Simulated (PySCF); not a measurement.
# Tl²⁺ at other levels of theory, part 3 of 3

PySCF 2.14.0; each run moves one setting of the base script, with the edits that it forces.

## Step 8: Population analysis

Edit 6 changes step after the SCF: mp2 → analyze.

input.py

```python
from pyscf import gto, scf

mol = gto.M(
    atom='Tl 0 0 0',
    basis='jorge-dzp',
    charge=2,
    spin=1,
    symmetry=True,
    verbose=4,
)
mf = scf.UHF(mol)
mf.kernel()
mf.analyze()
print('orbital energies (hartree):', [e[max(0, n-3):n+3].round(4) for e, n in zip(mf.mo_energy, mol.nelec)])
```

On the command line:

```console
python input.py
```

The log of the run:

```text
[lines on the frontier levels of each cycle are left out]
PySCF version 2.14.0

[INPUT] verbose = 4
[INPUT] num. atoms = 1
[INPUT] num. electrons = 79
[INPUT] charge = 2
[INPUT] spin (= nelec alpha-beta = 2S) = 1
[INPUT] symmetry True subgroup None
[INPUT] Mole.unit = angstrom
[INPUT] Symbol           X                Y                Z      unit          X                Y                Z       unit  Magmom
[INPUT]  1 Tl     0.000000000000   0.000000000000   0.000000000000 AA    0.000000000000   0.000000000000   0.000000000000 Bohr   0.0

nuclear repulsion = 0
point group symmetry = SO3
symmetry origin: [0. 0. 0.]
symmetry axis x: [1. 0. 0.]
symmetry axis y: [0. 1. 0.]
symmetry axis z: [0. 0. 1.]
num. orbitals of irrep s+0 = 8
num. orbitals of irrep p-1 = 7
num. orbitals of irrep p+0 = 7
num. orbitals of irrep p+1 = 7
num. orbitals of irrep d-2 = 4
num. orbitals of irrep d-1 = 4
num. orbitals of irrep d+0 = 4
num. orbitals of irrep d+1 = 4
num. orbitals of irrep d+2 = 4
num. orbitals of irrep f-3 = 2
num. orbitals of irrep f-2 = 2
num. orbitals of irrep f-1 = 2
num. orbitals of irrep f+0 = 2
num. orbitals of irrep f+1 = 2
num. orbitals of irrep f+2 = 2
num. orbitals of irrep f+3 = 2
number of shells = 21
number of NR pGTOs = 148
number of NR cGTOs = 63
basis = jorge-dzp
ecp = {}

******** <class 'pyscf.scf.uhf_symm.SymAdaptedUHF'> ********
method = SymAdaptedUHF
initial guess = minao
damping factor = 0
level_shift factor = 0
DIIS = <class 'pyscf.scf.diis.CDIIS'>
diis_start_cycle = 1
diis_space = 8
diis_damp = 0
SCF conv_tol = 1e-09
SCF conv_tol_grad = None
SCF max_cycles = 50
direct_scf = True
direct_scf_tol = 1e-13
number electrons alpha = 40  beta = 39
Freeze 0 electrons in irreps []
    79 free electrons in irreps s+0 p-1 p+0 p+1 d-2 d-1 d+0 d+1 d+2 f-3 f-2 f-1 f+0 f+1 f+2 f+3
Set gradient conv threshold to 3.16228e-05
init E= -18102.8375688061

cycle= 1 E= -18910.3203723327  delta_E= -807  |g|= 4.03  |ddm|= 4.25
cycle= 2 E= -18910.4435051382  delta_E= -0.123  |g|=  0.5  |ddm|= 0.614
cycle= 3 E= -18910.4563078016  delta_E= -0.0128  |g|= 0.175  |ddm|= 0.282
cycle= 4 E= -18910.4578549226  delta_E= -0.00155  |g|= 0.00221  |ddm|= 0.0481
cycle= 5 E= -18910.4578580428  delta_E= -3.12e-06  |g|= 0.000592  |ddm|= 0.0106
cycle= 6 E= -18910.457858373  delta_E= -3.3e-07  |g|= 0.000138  |ddm|= 0.00471
cycle= 7 E= -18910.4578583822  delta_E= -9.18e-09  |g|= 3.41e-06  |ddm|= 0.000746
cycle= 8 E= -18910.4578583821  delta_E= 2.91e-11  |g|= 4.41e-07  |ddm|= 2.13e-05
Extra cycle  E= -18910.4578583822  delta_E= -1.82e-11  |g|= 1.27e-07  |ddm|= 3.67e-06
converged SCF energy = -18910.4578583822  <S^2> = 0.75034282  2S+1 = 2.0003428
**** SCF Summaries ****
Total Energy =                      -18910.457858382156701
Nuclear Repulsion Energy =               0.000000000000000
One-electron Energy =               -26167.885366540805990
Two-electron Energy =                 7257.427508158651108
Two-electron Coulomb Energy =         7615.029815673473422
DFT Exchange-Correlation Energy =     -357.602307514822314
TODO: total wave-function symmetry for SO3
alpha occupancy for each irrep:    s+0  p-1  p+0  p+1  d-2  d-1  d+0  d+1  d+2  f-3  f-2  f-1  f+0  f+1  f+2  f+3
                                    12    0    0    0    0    0    0    0    0    0    0    0    0    0    0    0
beta  occupancy for each irrep:    s+0  p-1  p+0  p+1  d-2  d-1  d+0  d+1  d+2  f-3  f-2  f-1  f+0  f+1  f+2  f+3
                                    11    0    0    0    0    0    0    0    0    0    0    0    0    0    0    0
**** MO energy ****
alpha MO #1 (s+0 #1), energy= -2845.8164901779 occ= 1
alpha MO #2 (s+0 #2), energy= -480.447127150371 occ= 1
alpha MO #3 (p-1 #1), energy= -461.484406706423 occ= 1
alpha MO #4 (p+0 #1), energy= -461.484406706424 occ= 1
alpha MO #5 (p+1 #1), energy= -461.484406706424 occ= 1
alpha MO #6 (s+0 #3), energy= -116.394188382658 occ= 1
alpha MO #7 (p-1 #2), energy= -106.748236555959 occ= 1
alpha MO #8 (p+0 #2), energy= -106.74823655596 occ= 1
alpha MO #9 (p+1 #2), energy= -106.74823655596 occ= 1
alpha MO #10 (d-2 #1), energy= -86.6227596475242 occ= 1
alpha MO #11 (d-1 #1), energy= -86.6227596475241 occ= 1
alpha MO #12 (d+0 #1), energy= -86.6227596475242 occ= 1
alpha MO #13 (d+1 #1), energy= -86.6227596475241 occ= 1
alpha MO #14 (d+2 #1), energy= -86.622759647524 occ= 1
alpha MO #15 (s+0 #4), energy= -27.4835848713756 occ= 1
alpha MO #16 (p-1 #3), energy= -22.5970625844372 occ= 1
alpha MO #17 (p+0 #3), energy= -22.5970625844374 occ= 1
alpha MO #18 (p+1 #3), energy= -22.5970625844373 occ= 1
alpha MO #19 (d-2 #2), energy= -16.2433504854084 occ= 1
alpha MO #20 (d-1 #2), energy= -16.2433504854083 occ= 1
alpha MO #21 (d+0 #2), energy= -16.2433504854084 occ= 1
alpha MO #22 (d+1 #2), energy= -16.2433504854083 occ= 1
alpha MO #23 (d+2 #2), energy= -16.2433504854082 occ= 1
alpha MO #24 (f-3 #1), energy= -6.36495791372572 occ= 1
alpha MO #25 (f-2 #1), energy= -6.36495791372575 occ= 1
alpha MO #26 (f-1 #1), energy= -6.3649579137259 occ= 1
alpha MO #27 (f+0 #1), energy= -6.36495791372578 occ= 1
alpha MO #28 (f+1 #1), energy= -6.36495791372587 occ= 1
alpha MO #29 (f+2 #1), energy= -6.36495791372573 occ= 1
alpha MO #30 (f+3 #1), energy= -6.36495791372577 occ= 1
alpha MO #31 (s+0 #5), energy= -5.26934667508894 occ= 1
alpha MO #32 (p-1 #4), energy= -3.87527143656493 occ= 1
alpha MO #33 (p+0 #4), energy= -3.87527143656496 occ= 1
alpha MO #34 (p+1 #4), energy= -3.87527143656496 occ= 1
alpha MO #35 (d-2 #3), energy= -1.54138281191003 occ= 1
alpha MO #36 (d-1 #3), energy= -1.54138281190998 occ= 1
alpha MO #37 (d+0 #3), energy= -1.54138281191003 occ= 1
alpha MO #38 (d+1 #3), energy= -1.54138281191 occ= 1
alpha MO #39 (d+2 #3), energy= -1.54138281190998 occ= 1
alpha MO #40 (s+0 #6), energy= -0.901442671359493 occ= 1
alpha MO #41 (p-1 #5), energy= -0.442746029087232 occ= 0
alpha MO #42 (p+0 #5), energy= -0.442746029087232 occ= 0
alpha MO #43 (p+1 #5), energy= -0.442746029087232 occ= 0
alpha MO #44 (s+0 #7), energy= -0.181981905510295 occ= 0
alpha MO #45 (p-1 #6), energy= -0.120016240434154 occ= 0
alpha MO #46 (p+0 #6), energy= -0.120016240434154 occ= 0
alpha MO #47 (p+1 #6), energy= -0.120016240434154 occ= 0
alpha MO #48 (d-2 #4), energy= 1.35014893705455 occ= 0
alpha MO #49 (d-1 #4), energy= 1.3501489370547 occ= 0
alpha MO #50 (d+0 #4), energy= 1.35014893705472 occ= 0
alpha MO #51 (d+1 #4), energy= 1.35014893705465 occ= 0
alpha MO #52 (d+2 #4), energy= 1.35014893705467 occ= 0
alpha MO #53 (f-3 #2), energy= 12.72435101926 occ= 0
alpha MO #54 (f-2 #2), energy= 12.7243510192601 occ= 0
alpha MO #55 (f-1 #2), energy= 12.7243510192597 occ= 0
alpha MO #56 (f+0 #2), energy= 12.7243510192602 occ= 0
alpha MO #57 (f+1 #2), energy= 12.7243510192598 occ= 0
alpha MO #58 (f+2 #2), energy= 12.7243510192598 occ= 0
alpha MO #59 (f+3 #2), energy= 12.7243510192598 occ= 0
alpha MO #60 (p-1 #7), energy= 142.404575423811 occ= 0
alpha MO #61 (p+0 #7), energy= 142.404575423813 occ= 0
alpha MO #62 (p+1 #7), energy= 142.404575423811 occ= 0
alpha MO #63 (s+0 #8), energy= 4625.49939121283 occ= 0
beta  MO #1 (s+0 #1), energy= -2845.8146695617 occ= 1
beta  MO #2 (s+0 #2), energy= -480.445421678221 occ= 1
beta  MO #3 (p-1 #1), energy= -461.483910347065 occ= 1
beta  MO #4 (p+0 #1), energy= -461.483910347066 occ= 1
beta  MO #5 (p+1 #1), energy= -461.483910347065 occ= 1
beta  MO #6 (s+0 #3), energy= -116.39118437863 occ= 1
beta  MO #7 (p-1 #2), energy= -106.747136644686 occ= 1
beta  MO #8 (p+0 #2), energy= -106.747136644685 occ= 1
beta  MO #9 (p+1 #2), energy= -106.747136644685 occ= 1
beta  MO #10 (d-2 #1), energy= -86.6224802455949 occ= 1
beta  MO #11 (d-1 #1), energy= -86.6224802455948 occ= 1
beta  MO #12 (d+0 #1), energy= -86.6224802455949 occ= 1
beta  MO #13 (d+1 #1), energy= -86.6224802455949 occ= 1
beta  MO #14 (d+2 #1), energy= -86.6224802455948 occ= 1
beta  MO #15 (s+0 #4), energy= -27.4780624402892 occ= 1
beta  MO #16 (p-1 #3), energy= -22.5949924358325 occ= 1
beta  MO #17 (p+0 #3), energy= -22.5949924358326 occ= 1
beta  MO #18 (p+1 #3), energy= -22.5949924358326 occ= 1
beta  MO #19 (d-2 #2), energy= -16.2424504523294 occ= 1
beta  MO #20 (d-1 #2), energy= -16.2424504523293 occ= 1
beta  MO #21 (d+0 #2), energy= -16.2424504523294 occ= 1
beta  MO #22 (d+1 #2), energy= -16.2424504523293 occ= 1
beta  MO #23 (d+2 #2), energy= -16.2424504523293 occ= 1
beta  MO #24 (f-3 #1), energy= -6.36422321560635 occ= 1
beta  MO #25 (f-2 #1), energy= -6.36422321560638 occ= 1
beta  MO #26 (f-1 #1), energy= -6.36422321560653 occ= 1
beta  MO #27 (f+0 #1), energy= -6.36422321560641 occ= 1
beta  MO #28 (f+1 #1), energy= -6.3642232156065 occ= 1
beta  MO #29 (f+2 #1), energy= -6.36422321560636 occ= 1
beta  MO #30 (f+3 #1), energy= -6.3642232156064 occ= 1
beta  MO #31 (s+0 #5), energy= -5.25613033110585 occ= 1
beta  MO #32 (p-1 #4), energy= -3.87079487524741 occ= 1
beta  MO #33 (p+0 #4), energy= -3.87079487524738 occ= 1
beta  MO #34 (p+1 #4), energy= -3.87079487524741 occ= 1
beta  MO #35 (d-2 #3), energy= -1.53217622133999 occ= 1
beta  MO #36 (d-1 #3), energy= -1.53217622133995 occ= 1
beta  MO #37 (d+0 #3), energy= -1.53217622133998 occ= 1
beta  MO #38 (d+1 #3), energy= -1.53217622133995 occ= 1
beta  MO #39 (d+2 #3), energy= -1.53217622133995 occ= 1
beta  MO #40 (s+0 #6), energy= -0.564432537027198 occ= 0
beta  MO #41 (p-1 #5), energy= -0.382275250172967 occ= 0
beta  MO #42 (p+0 #5), energy= -0.382275250172967 occ= 0
beta  MO #43 (p+1 #5), energy= -0.382275250172938 occ= 0
beta  MO #44 (s+0 #7), energy= -0.153428067401859 occ= 0
beta  MO #45 (p-1 #6), energy= -0.0974648564682923 occ= 0
beta  MO #46 (p+0 #6), energy= -0.0974648564682354 occ= 0
beta  MO #47 (p+1 #6), energy= -0.0974648564682923 occ= 0
beta  MO #48 (d-2 #4), energy= 1.37702935251091 occ= 0
beta  MO #49 (d-1 #4), energy= 1.37702935251105 occ= 0
beta  MO #50 (d+0 #4), energy= 1.37702935251106 occ= 0
beta  MO #51 (d+1 #4), energy= 1.37702935251099 occ= 0
beta  MO #52 (d+2 #4), energy= 1.37702935251101 occ= 0
beta  MO #53 (f-3 #2), energy= 12.7261773840112 occ= 0
beta  MO #54 (f-2 #2), energy= 12.7261773840113 occ= 0
beta  MO #55 (f-1 #2), energy= 12.726177384011 occ= 0
beta  MO #56 (f+0 #2), energy= 12.7261773840114 occ= 0
beta  MO #57 (f+1 #2), energy= 12.7261773840111 occ= 0
beta  MO #58 (f+2 #2), energy= 12.7261773840111 occ= 0
beta  MO #59 (f+3 #2), energy= 12.7261773840111 occ= 0
beta  MO #60 (p-1 #7), energy= 142.405002182483 occ= 0
beta  MO #61 (p+0 #7), energy= 142.405002182484 occ= 0
beta  MO #62 (p+1 #7), energy= 142.405002182483 occ= 0
beta  MO #63 (s+0 #8), energy= 4625.50285549546 occ= 0
 ** Mulliken pop alpha/beta on meta-lowdin orthogonal AOs **
 ** Mulliken pop       alpha | beta **
pop of  0 Tl 1s        0.97861 | 0.97860
pop of  0 Tl 2s        0.97602 | 0.97598
pop of  0 Tl 3s        0.98715 | 0.98696
pop of  0 Tl 4s        0.99339 | 0.99258
pop of  0 Tl 5s        0.99582 | 0.99095
pop of  0 Tl 6s        0.99921 | 0.00641
pop of  0 Tl 7s        0.03811 | 0.03685
pop of  0 Tl 8s        0.03169 | 0.03166
pop of  0 Tl 2px       0.99758 | 0.99758
pop of  0 Tl 2py       0.99758 | 0.99758
pop of  0 Tl 2pz       0.99758 | 0.99758
pop of  0 Tl 3px       0.99709 | 0.99709
pop of  0 Tl 3py       0.99709 | 0.99709
pop of  0 Tl 3pz       0.99709 | 0.99709
pop of  0 Tl 4px       0.99913 | 0.99913
pop of  0 Tl 4py       0.99913 | 0.99913
pop of  0 Tl 4pz       0.99913 | 0.99913
pop of  0 Tl 5px       0.99690 | 0.99714
pop of  0 Tl 5py       0.99690 | 0.99714
pop of  0 Tl 5pz       0.99690 | 0.99714
pop of  0 Tl 6px       0.00052 | 0.00037
pop of  0 Tl 6py       0.00052 | 0.00037
pop of  0 Tl 6pz       0.00052 | 0.00037
pop of  0 Tl 7px       0.00485 | 0.00467
pop of  0 Tl 7py       0.00485 | 0.00467
pop of  0 Tl 7pz       0.00485 | 0.00467
pop of  0 Tl 8px       0.00392 | 0.00401
pop of  0 Tl 8py       0.00392 | 0.00401
pop of  0 Tl 8pz       0.00392 | 0.00401
pop of  0 Tl 3dxy      1.00000 | 1.00000
pop of  0 Tl 3dyz      1.00000 | 1.00000
pop of  0 Tl 3dz^2     1.00000 | 1.00000
pop of  0 Tl 3dxz      1.00000 | 1.00000
pop of  0 Tl 3dx2-y2    1.00000 | 1.00000
pop of  0 Tl 4dxy      0.99998 | 0.99998
pop of  0 Tl 4dyz      0.99998 | 0.99998
pop of  0 Tl 4dz^2     0.99998 | 0.99998
pop of  0 Tl 4dxz      0.99998 | 0.99998
pop of  0 Tl 4dx2-y2    0.99998 | 0.99998
pop of  0 Tl 5dxy      0.99939 | 0.99896
pop of  0 Tl 5dyz      0.99939 | 0.99896
pop of  0 Tl 5dz^2     0.99939 | 0.99896
pop of  0 Tl 5dxz      0.99939 | 0.99896
pop of  0 Tl 5dx2-y2    0.99939 | 0.99896
pop of  0 Tl 6dxy      0.00064 | 0.00106
pop of  0 Tl 6dyz      0.00064 | 0.00106
pop of  0 Tl 6dz^2     0.00064 | 0.00106
pop of  0 Tl 6dxz      0.00064 | 0.00106
pop of  0 Tl 6dx2-y2    0.00064 | 0.00106
pop of  0 Tl 4f-3      1.00000 | 1.00000
pop of  0 Tl 4f-2      1.00000 | 1.00000
pop of  0 Tl 4f-1      1.00000 | 1.00000
pop of  0 Tl 4f+0      1.00000 | 1.00000
pop of  0 Tl 4f+1      1.00000 | 1.00000
pop of  0 Tl 4f+2      1.00000 | 1.00000
pop of  0 Tl 4f+3      1.00000 | 1.00000
pop of  0 Tl 5f-3      0.00000 | 0.00000
pop of  0 Tl 5f-2      0.00000 | 0.00000
pop of  0 Tl 5f-1      0.00000 | 0.00000
pop of  0 Tl 5f+0      0.00000 | 0.00000
pop of  0 Tl 5f+1      0.00000 | 0.00000
pop of  0 Tl 5f+2      0.00000 | 0.00000
pop of  0 Tl 5f+3      0.00000 | 0.00000
In total            40.00000 | 39.00000
 ** Mulliken atomic charges   ( Nelec_alpha | Nelec_beta ) **
charge of  0Tl =      2.00000  (    40.00000     39.00000 )

WARN: System has nonzero charge 2; the dipole moment is origin-dependent.
Location of origin: [0. 0. 0.]

Dipole moment(X, Y, Z, Debye):  0.00000,  0.00000,  0.00000
orbital energies (hartree): [array([-1.5414, -1.5414, -0.9014, -0.4427, -0.4427, -0.4427]), array([-1.5322, -1.5322, -1.5322, -0.5644, -0.3823, -0.3823])]
```

Wall time 1.8 s (1 thread, shared host).

Result: E(SCF) = -18910.457858 Eh (no change), 8 cycles, ⟨S²⟩ = 0.750.

## Step 9: All runs together

What follows sums up all 3 parts.

| run | E(SCF) (hartree) | from base (eV) | cycles | gap, α spin (eV) | after the SCF |
| --- | --- | --- | --- | --- | --- |
| base | -18910.457858 | 0 | 8 | 12.48 | MP2 correlation -10.296 eV |
| stability test | -18910.457858 | 0.0000 | 8 | 12.48 | stable (point group kept) |
| RHF | -18910.457493 | +0.0099 | 7 | n/a | MP2 correlation -10.298 eV |
| tpssh (UKS) | -18913.901301 | not comparable | 7 | 7.19 | n/a |
| MP2 | -18910.457858 | 0.0000 | 8 | 12.48 | MP2 correlation -1.160 eV, core frozen |
| SCF alone | -18910.457858 | 0.0000 | 8 | 12.48 | n/a |
| population analysis | -18910.457858 | 0.0000 | 8 | 12.48 | n/a |

Wall time on 1 thread, shared host, start-up included: base 2.2 s; stability test 2.9 s; RHF 2.1 s; tpssh (UKS) 5 s; MP2 1.9 s; SCF alone 1.6 s; population analysis 1.8 s.

**Reading.** Total energies of different functionals can't be compared with each other; differences within one functional can.
